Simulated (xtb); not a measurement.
# CH3Cl2NSn: GFN1-xTB


Program for the calculation: xtb 6.7.1.

2 further runs of the same task are left out: 2 set aside as unsound or not needed.

### Step 1. The molecule

CH3Cl2NSn has 8 atoms, charge 0, and is taken as a singlet. Geometry: optimised at GFN2-xTB.

Bond lengths: Cl1–Sn2 2.401 Å, Sn2–Cl3 2.404 Å, C4–N5 1.254 Å, C4–H6 1.082 Å, C4–H7 1.089 Å, N5–H8 1.019 Å. Angles: Cl1–Sn2–Cl3 98.9°, C4–N5–H8 115.6°, N5–C4–H6 117.8°, N5–C4–H7 124.5°, H6–C4–H7 117.7°.

### Step 2. Energy and gradient at GFN1-xTB

Input file input.inp:

```
$chrg 0
$spin 0
$end
```

Input file in.coord:

```
$coord angs
    -0.8783100    -2.7801900     0.6098200  Cl
     0.6248600    -1.2180300     1.6414100  Sn
     2.4078900    -1.2988600     0.0312100  Cl
    -0.1367000     1.1008800    -0.7582600  C
    -0.5525500     0.6860500     0.3501700  N
     0.8805500     0.8601000    -1.0382700  H
    -0.7326100     1.6795100    -1.4624600  H
    -1.5211300     0.9133400     0.5704700  H
$end
```

Launch:

```console
xtb in.coord --gfn 1 --grad --molden -I input.inp | tee xtb.out
```

Output:

```text
* xtb version 6.7.1
[...]
          :  # basis functions                  44          :
[...]
          :  # electrons                        30          :
[...]
          :  Hamiltonian                  GFN1-xTB          :
[...]
          :  net charge                          0          :
          :  unpaired electrons                  0          :
[...]
   *** convergence criteria satisfied after 9 iterations ***
[...]
         ::                     SUMMARY                     ::
         :::::::::::::::::::::::::::::::::::::::::::::::::::::
         :: total energy             -18.012349572388 Eh    ::
         :: gradient norm              0.029557011383 Eh/a0 ::
         :: HOMO-LUMO gap              3.190261281863 eV    ::
         ::.................................................::
         :: SCC energy               -18.109238572434 Eh    ::
         :: -> electrostatic           0.027248759493 Eh    ::
         :: repulsion energy           0.100619877834 Eh    ::
         :: dispersion energy         -0.003730877787 Eh    ::
         :: halogen bond corr.         0.000000000000 Eh    ::
         :: add. restraining           0.000000000000 Eh    ::
         :: total charge               0.000000000000 e     ::
         :::::::::::::::::::::::::::::::::::::::::::::::::::::
[...]
        15        2.0000           -0.4398283             -11.9683 (HOMO)
        16                         -0.3225884              -8.7781 (LUMO)
[...]
     #   Z sym  total        # sym  WBO       # sym  WBO       # sym  WBO
 ---------------------------------------------------------------------------
     1  17 Cl   1.116 --     2 Sn   1.074
     2  50 Sn   2.465 --     1 Cl   1.074     3 Cl   1.054     5 N    0.320
     3  17 Cl   1.112 --     2 Sn   1.054
     4   6 C    3.936 --     5 N    1.972     6 H    0.976     7 H    0.969
     5   7 N    3.262 --     4 C    1.972     8 H    0.938     2 Sn   0.320
     6   1 H    1.023 --     4 C    0.976
     7   1 H    1.003 --     4 C    0.969
     8   1 H    0.964 --     5 N    0.938
 ---------------------------------------------------------------------------
[...]
          | TOTAL ENERGY              -18.012349572388 Eh   |
          | GRADIENT NORM               0.029557011383 Eh/α |
          | HOMO-LUMO GAP               3.190261281863 eV   |
           -------------------------------------------------
[...]
```

Standard error:

```text
normal termination of xtb
```

Run time: 0.046 s. Hardware: 1 thread of Intel Xeon Platinum 8559C (Emerald Rapids), shared host.

### Step 3. Energy and forces at GFN1-xTB (ddCOSMO octanol)

Input file .CHRG:

```
0
```

Input file .UHF:

```
0
```

in.coord is that of step 2.

Launch:

```console
xtb in.coord --cosmo octanol --molden --grad --gfn 1 --parallel 1 > in.out 2> xtb.err
```

Output:

```text
* xtb version 6.7.1
[...]
      * Solvation model:               COSMO
        Solvent                        octanol
[...]
        Solvent mass                       1.3023E+02 g/mol
[...]
          :  # basis functions                  44          :
[...]
          :  # electrons                        30          :
[...]
          :  Hamiltonian                  GFN1-xTB          :
[...]
          :  net charge                          0          :
          :  unpaired electrons                  0          :
[...]
   *** convergence criteria satisfied after 11 iterations ***
[...]
         ::                     SUMMARY                     ::
         :::::::::::::::::::::::::::::::::::::::::::::::::::::
         :: total energy             -18.041465296411 Eh    ::
         :: total w/o Gsasa/hb       -18.026402830688 Eh    ::
         :: gradient norm              0.044873265262 Eh/a0 ::
         :: HOMO-LUMO gap              4.123198458842 eV    ::
         ::.................................................::
         :: SCC energy               -18.138354296458 Eh    ::
         :: -> electrostatic           0.036823326580 Eh    ::
         :: -> Gsolv                  -0.032251170997 Eh    ::
         ::    -> Gelec               -0.017188705274 Eh    ::
         ::    -> Gsasa               -0.015062465723 Eh    ::
         ::    -> Ghb                  0.000000000000 Eh    ::
         ::    -> Gshift               0.000000000000 Eh    ::
         :: repulsion energy           0.100619877834 Eh    ::
         :: dispersion energy         -0.003730877787 Eh    ::
         :: halogen bond corr.         0.000000000000 Eh    ::
[...]
        15        2.0000           -0.4571519             -12.4397 (HOMO)
        16                         -0.3056271              -8.3165 (LUMO)
[...]
     #   Z sym  total        # sym  WBO       # sym  WBO       # sym  WBO
 ---------------------------------------------------------------------------
     1  17 Cl   1.007 --     2 Sn   0.973
     2  50 Sn   2.340 --     1 Cl   0.973     3 Cl   0.967     5 N    0.376
     3  17 Cl   1.015 --     2 Sn   0.967
     4   6 C    3.929 --     5 N    1.964     6 H    0.978     7 H    0.966
     5   7 N    3.293 --     4 C    1.964     8 H    0.923     2 Sn   0.376
     6   1 H    1.020 --     4 C    0.978
     7   1 H    1.000 --     4 C    0.966
     8   1 H    0.949 --     5 N    0.923
 ---------------------------------------------------------------------------
[...]
          | TOTAL ENERGY              -18.041465296411 Eh   |
          | GRADIENT NORM               0.044873265262 Eh/α |
          | HOMO-LUMO GAP               4.123198458842 eV   |
           -------------------------------------------------
[...]
```

Standard error:

```text
normal termination of xtb
```

Run time: 0.091 s. Hardware: 1 thread of Intel Xeon Platinum 8559C (Emerald Rapids), shared host.

### Step 4. Outcome

Level: GFN1-xTB.

```
                                        quantity         value
                         gas phase: total energy  -18.01235 Eh
                        gas phase: dipole moment        7.78 D
                          gas phase: HOMO energy     -11.97 eV
                          gas phase: LUMO energy      -8.78 eV
                        gas phase: HOMO–LUMO gap       3.19 eV
                    gas phase: dispersion energy  -9.80 kJ/mol
             gas phase: largest force on an atom    1.062 eV/Å
                  ddCOSMO, octanol: total energy  -18.04147 Eh
                 ddCOSMO, octanol: dipole moment        8.75 D
                   ddCOSMO, octanol: HOMO energy     -12.44 eV
                   ddCOSMO, octanol: LUMO energy      -8.32 eV
                 ddCOSMO, octanol: HOMO–LUMO gap       4.12 eV
             ddCOSMO, octanol: dispersion energy  -9.80 kJ/mol
    ddCOSMO, octanol: solvent term in the energy  -84.7 kJ/mol
      ddCOSMO, octanol: largest force on an atom    1.553 eV/Å
energy change from gas to solvent at fixed shape     -0.792 eV
```

**Reading.** The solvent model (ddCOSMO, octanol) lowers the energy by 0.79 eV (−18.3 kcal/mol) at the same shape. The largest force (ddCOSMO, octanol) is 1.55 eV/Å: the shape isn't a stationary point for this species at this level. The largest force (gas phase) is 1.06 eV/Å: the shape isn't a stationary point for this species at this level. Mulliken charges (gas phase) run from -0.33 on Cl3 to +0.47 on Sn2.
